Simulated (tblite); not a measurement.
# C3H10AlBS2: the cost of one run

Programs: tblite 0.8.0 and PySCF 2.14.0, with density-fitted response routines of our own. Each step states its level of theory. These are calculated values for one molecule in the gas phase, unless marked as measured. Atoms count from 0, in the outputs and in this text.

## (1) The molecule as given

17 atoms, charge 0, multiplicity 1; geometry from: force field or distance geometry start.

Bonds of the start (Å): B0–C1 1.60, C1–S2 1.81, S2–Al3 2.30, Al3–S4 2.29, S4–C5 1.83, C5–C6 1.52, B0–H7 1.19, B0–H8 1.19, C1–H9 1.12, C1–H10 1.10, Al3–H11 1.59, C5–H12 1.10, C5–H13 1.10, C6–H14 1.11, C6–H15 1.12, C6–H16 1.10.

## (2) Geometry optimisation with GFN2-xTB

What the job is given:

```
{"job": {"kind": "relax", "xc": "GFN2-xTB", "basis": "xTB"}, "charge": 0, "multiplicity": 1}
B      4.514400    -0.465800    -0.266600
C      3.110700    -0.314800     0.493800
S      1.855900    -1.232500    -0.437800
Al     0.408200     0.370400    -1.220500
S     -1.429800     0.710600     0.096400
C     -2.909100    -0.044700    -0.663500
C     -3.980000     0.014000     0.413500
H      4.460800    -0.246200    -1.433000
H      5.444000     0.026900     0.288300
H      3.176200    -0.759500     1.516000
H      2.892600     0.766300     0.517700
H      1.102700     1.681700    -1.803500
H     -2.758300    -1.115100    -0.868700
H     -3.273800     0.525900    -1.527700
H     -3.584900    -0.576800     1.270700
H     -4.107300     1.067500     0.779400
H     -4.929500    -0.395800     0.043900
```

Launch:

```sh
$ OMP_NUM_THREADS=1 python probes_run.py task.json out
```

One launch serves the whole session: the jobs run in the order shown.

Q: Estimate the wall time of this first job on 1 thread of Arm Neoverse V2, shared host.

About 2.2 s.
